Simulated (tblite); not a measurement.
# singlet [C2H6ClSi2]+: levels of theory compared

Aim: a comparison of 3 runs (GFN1-xTB, GFN2-xTB, IPEA1-xTB) of singlet [C2H6ClSi2]+. 

The results are computed with tblite 0.8.0.

21 further runs of the same task are left out: 21 set aside as unsound or not needed.

**1. Starting point**

The species is [C2H6ClSi2]+ (11 atoms), meant as a singlet with charge +1. As SMILES of the parent species, `[SiH2]/C=C/[SiH2]Cl`. The shape is that of a PBE0-D4/def2-TZVP optimisation. This is one conformer, not always the lowest. That shape belongs to the parent species and isn't relaxed for this state.

Bond lengths: Si1–C2 1.835 Å, C2–C3 1.348 Å, C3–Si4 1.849 Å, Si4–Cl5 2.061 Å, Si1–H6 1.485 Å, Si1–H7 1.485 Å, C2–H8 1.091 Å, C3–H9 1.090 Å, Si4–H10 1.483 Å, Si4–H11 1.483 Å. Some angles: Si1–C2–C3 124.4°, C2–C3–Si4 122.3°, C3–Si4–Cl5 110.3°, Si1–C2–H8 117.2°, C3–C2–H8 118.3°, C2–Si1–H6 112.7°, C2–Si1–H7 113.9°, C2–C3–H9 119.0°, Si4–C3–H9 118.8°, C3–Si4–H10 111.9°.

**2. Energy and gradient at GFN1-xTB (run 1)**

input.xyz reads:

```xyz
11

Si    -0.551800     1.527700     1.960600
C     -0.587800     0.448600     0.476400
C      0.489800    -0.176600    -0.037600
Si     0.374300    -1.301000    -1.500700
Cl     0.975400    -3.204800    -0.987000
H      0.811900     2.025500     2.275100
H     -1.578300     2.600400     1.950800
H     -1.562100     0.253900     0.025500
H      1.466300    -0.003800     0.415600
H      1.263700    -0.864800    -2.604300
H     -1.036100    -1.362000    -1.953900
```

run.py reads:

```python
import json
import numpy as np
from ase.io import read
from tblite.ase import TBLite
from ase.units import Hartree
from ase.units import Debye

system = read("input.xyz")
start = system.get_positions()

system.calc = TBLite(
    method="GFN1-xTB",
    charge=1,
    accuracy=0.1,
    spin_polarization=1.0,
    verbosity=0,
)
print(f"E: {system.get_potential_energy() / Hartree:.6f} Eh")
print(f"Dipole: {np.linalg.norm(system.get_dipole_moment()) / Debye:.4f} D")
for a, q in zip(system, system.get_charges()):
    print(f"{a.symbol}{a.index + 1} {q:+.4f}")
print("Forces (eV/angstrom):")
for a, F in zip(system, system.get_forces()):
    print(f"{a.symbol:<2} {F[0]:11.6f} {F[1]:11.6f} {F[2]:11.6f}")
json.dump(dict(energy=system.get_potential_energy(), forces=system.get_forces().tolist(), dipole=system.get_dipole_moment().tolist(), charges=system.get_charges().tolist(),
               symbols=system.get_chemical_symbols(), start=start.tolist(), final=system.positions.tolist()), open("results.json", "w"))
```

On the command line:

```console
$ python run.py
```

The log of the run:

```text
E: -14.958932 Eh
Dipole: 8.6891 D
Si1 +0.5944
C2 -0.0709
C3 -0.0064
Si4 +0.3414
Cl5 +0.0062
H6 +0.0312
H7 +0.0361
H8 +0.0906
H9 +0.0652
H10 -0.0371
H11 -0.0508
Forces (eV/angstrom):
Si    0.484786    1.225960   -0.919974
C    -0.758764   -0.068515    0.869820
C     0.683966    0.371579    0.261121
Si    0.277979   -2.482725   -1.562359
Cl   -0.470960    1.505539   -0.247814
H    -0.359725   -0.298702    0.346971
H     0.098439   -0.395324    0.447171
H    -0.177906   -0.066923   -0.184297
H     0.088243    0.059815    0.278886
H    -0.319585    0.027677    0.490685
H     0.453527    0.121620    0.219789
```

It took 1.6 s on 1 thread of Intel Xeon at 2.50GHz (Skylake/Cascade Lake), shared host.

**3. Energy and gradient at GFN2-xTB (run 2)**

script.py reads:

```python
import json
import numpy as np
from ase import Atoms
from tblite.ase import TBLite
from ase.units import kcal, mol as mol_
from ase.units import Debye

atoms = Atoms(
    symbols=["Si", "C", "C", "Si", "Cl", "H", "H", "H", "H", "H", "H"],
    positions=[
        [-0.551800, 1.527700, 1.960600],
        [-0.587800, 0.448600, 0.476400],
        [0.489800, -0.176600, -0.037600],
        [0.374300, -1.301000, -1.500700],
        [0.975400, -3.204800, -0.987000],
        [0.811900, 2.025500, 2.275100],
        [-1.578300, 2.600400, 1.950800],
        [-1.562100, 0.253900, 0.025500],
        [1.466300, -0.003800, 0.415600],
        [1.263700, -0.864800, -2.604300],
        [-1.036100, -1.362000, -1.953900],
    ],
)
start = atoms.get_positions()

atoms.calc = TBLite(
    method="GFN2-xTB",
    charge=1,
    multiplicity=1,
    accuracy=0.1,
    spin_polarization=1.0,
)
print(f"Energy: {atoms.get_potential_energy() / (kcal / mol_):.6f} kcal/mol")
print(f"Dipole: {np.linalg.norm(atoms.get_dipole_moment()) / Debye:.4f} D")
for a, q in zip(atoms, atoms.get_charges()):
    print(f"{a.symbol}{a.index + 1} {q:+.4f}")
print("Forces (eV/angstrom):")
for a, F in zip(atoms, atoms.get_forces()):
    print(f"{a.symbol:<2} {F[0]:11.6f} {F[1]:11.6f} {F[2]:11.6f}")
json.dump(dict(energy=atoms.get_potential_energy(), forces=atoms.get_forces().tolist(), dipole=atoms.get_dipole_moment().tolist(), charges=atoms.get_charges().tolist(),
               symbols=atoms.get_chemical_symbols(), start=start.tolist(), final=atoms.positions.tolist()), open("results.json", "w"))
```

On the command line:

```console
$ python script.py
```

The log of the run:

```text
------------------------------------------------------------
  cycle        total energy    energy error   density error
------------------------------------------------------------
      1     -14.57411044863  -1.4723339E+01   2.5308718E-01
      2     -14.85247738274  -2.7836693E-01   1.6947369E-01
      3     -14.88188134886  -2.9403966E-02   1.1356561E-01
      4     -13.99610001841   8.8578133E-01   2.7630502E-01
      5     -14.88066627184  -8.8456625E-01   5.1079553E-02
      6     -14.89122229805  -1.0556026E-02   3.6459123E-02
[... 14 lines of this table left out ...]
     21     -14.89499284390  -2.0104807E-11   7.9141841E-06
     22     -14.89499284410  -1.9888624E-10   1.4604080E-06
------------------------------------------------------------

 total:                                   0.055 sec
Energy: -9346.749123 kcal/mol
Dipole: 7.8087 D
Si1 +0.5894
C2 -0.1154
C3 -0.0819
Si4 +0.4955
Cl5 -0.1667
H6 +0.0610
H7 +0.0635
H8 +0.1181
H9 +0.0821
H10 -0.0170
H11 -0.0287
Forces (eV/angstrom):
Si    0.597071    1.928826   -0.995988
C    -0.294150   -0.858857    0.202532
C     0.185889    0.833898    0.887817
Si    0.119472   -1.750454   -1.842812
Cl   -0.237834    0.847337    0.030492
H    -0.425044   -0.464401    0.508641
H     0.036548   -0.587553    0.552379
H     0.108013   -0.010148   -0.022575
H    -0.192374   -0.137195   -0.033176
H    -0.232268    0.079109    0.461903
H     0.334677    0.119437    0.250786
```

It took 0.53 s on 1 thread of Intel Xeon at 2.50GHz (Skylake/Cascade Lake), shared host.

**4. Energy and forces at IPEA1-xTB (run 3)**

script.py reads:

```python
"""IPEA1-xTB energy and gradient"""
import json
import numpy as np
from tblite.interface import Calculator

symbols = ["Si", "C", "C", "Si", "Cl", "H", "H", "H", "H", "H", "H"]
numbers = np.array([14, 6, 6, 14, 17, 1, 1, 1, 1, 1, 1])
positions = np.array([
    [-0.551800, 1.527700, 1.960600],
    [-0.587800, 0.448600, 0.476400],
    [0.489800, -0.176600, -0.037600],
    [0.374300, -1.301000, -1.500700],
    [0.975400, -3.204800, -0.987000],
    [0.811900, 2.025500, 2.275100],
    [-1.578300, 2.600400, 1.950800],
    [-1.562100, 0.253900, 0.025500],
    [1.466300, -0.003800, 0.415600],
    [1.263700, -0.864800, -2.604300],
    [-1.036100, -1.362000, -1.953900],
]) / 0.5291772  # angstrom to bohr

calc = Calculator("IPEA1-xTB", numbers, positions, charge=1, uhf=0)
calc.set("verbosity", 0)
calc.set("accuracy", 0.1)
calc.add("spin-polarization", 1.0)
sp = calc.singlepoint()

print(f"Energy: {sp.get('energy') * 627.5095:.8f} kcal/mol")
eps = np.atleast_2d(sp.get("orbital-energies")) * 27.211386
occ = np.atleast_2d(sp.get("orbital-occupations"))
filled = occ.sum(axis=0) if eps.shape[0] == 1 else occ[0]
homo = np.nonzero(filled > 0.5)[0].max()
print("  MO   occupation   energy/eV")
for i in range(max(0, homo - 4), min(eps.shape[1], homo + 5)):
    print(f"{i + 1:4d} {filled[i]:10.4f} {eps[0, i]:12.4f}")
mu = sp.get("dipole") * 2.541746
print(f"|mu|: {np.linalg.norm(mu):.4f} D, components " + " ".join(f"{c:.4f}" for c in mu))
q = sp.get("charges")
g = sp.get("gradient")
print("atom     charge      dE/dx        dE/dy        dE/dz   (Eh/bohr)")
for i, s in enumerate(symbols):
    print(f"{s:<2}{i + 1:<3} {q[i]:9.4f} {g[i, 0]:12.7f} {g[i, 1]:12.7f} {g[i, 2]:12.7f}")
print(f"gradient norm {np.linalg.norm(g):.6f} Eh/bohr")
out = {k: np.asarray(sp.get(k)).tolist() for k in ("energy", "gradient", "charges", "dipole", "orbital-energies", "orbital-occupations")}
out.update(symbols=symbols, positions=(positions * 0.529177210903).tolist())
json.dump(out, open("results.json", "w"))
```

On the command line:

```console
$ python script.py
```

The log of the run:

```text
Energy: -9981.95096028 kcal/mol
  MO   occupation   energy/eV
  10     1.0000     -16.3910
  11     1.0000     -16.2609
  12     1.0000     -16.2167
  13     1.0000     -15.5994
  14     1.0000     -15.4187
  15     0.0000     -13.3505
  16     0.0000     -11.7024
  17     0.0000     -10.3373
  18     0.0000      -9.9667
|mu|: 9.7093 D, components -2.2981 5.6322 7.5675
atom     charge      dE/dx        dE/dy        dE/dz   (Eh/bohr)
Si1      0.5234   -0.0151258   -0.0400250    0.0194804
C 2     -0.0262    0.0245686   -0.0044398   -0.0248061
C 3     -0.0022   -0.0230719    0.0012093    0.0020153
Si4      0.2905   -0.0038830    0.0512463    0.0351816
Cl5     -0.0452    0.0134469   -0.0429575    0.0091083
H 6      0.0500    0.0209041    0.0120245   -0.0042517
H 7      0.0565   -0.0111480    0.0188367   -0.0095650
H 8      0.1093    0.0017150    0.0017215    0.0042156
H 9      0.0957    0.0006070   -0.0016804   -0.0056204
H 10    -0.0208    0.0122243    0.0049938   -0.0178681
H 11    -0.0311   -0.0202371   -0.0009294   -0.0078898
gradient norm 0.110317 Eh/bohr
```

It took 0.45 s on 1 thread of Intel Xeon at 2.50GHz (Skylake/Cascade Lake), shared host.

**5. The series**

```csv
run,level,energy (Eh),largest force (eV/Å),wall time
1,GFN1-xTB,-14.958932,2.947,1.6 s
2,GFN2-xTB,-14.894993,2.544,0.53 s
3,IPEA1-xTB,-15.907251,3.203,0.45 s
```

**6. Outcome**

| quantity | value |
| --- | --- |
| run 3: total energy | -15.90725 Eh |
| run 3: HOMO energy | -15.42 eV |
| run 3: LUMO energy | -13.35 eV |
| run 3: HOMO–LUMO gap | 2.07 eV |
| run 3: largest force on an atom | 3.203 eV/Å |

**Reading.** Force-field and semi-empirical energies have zeros of their own, so their totals don't compare. All runs together took 2.6 s, the longest 1.6 s.
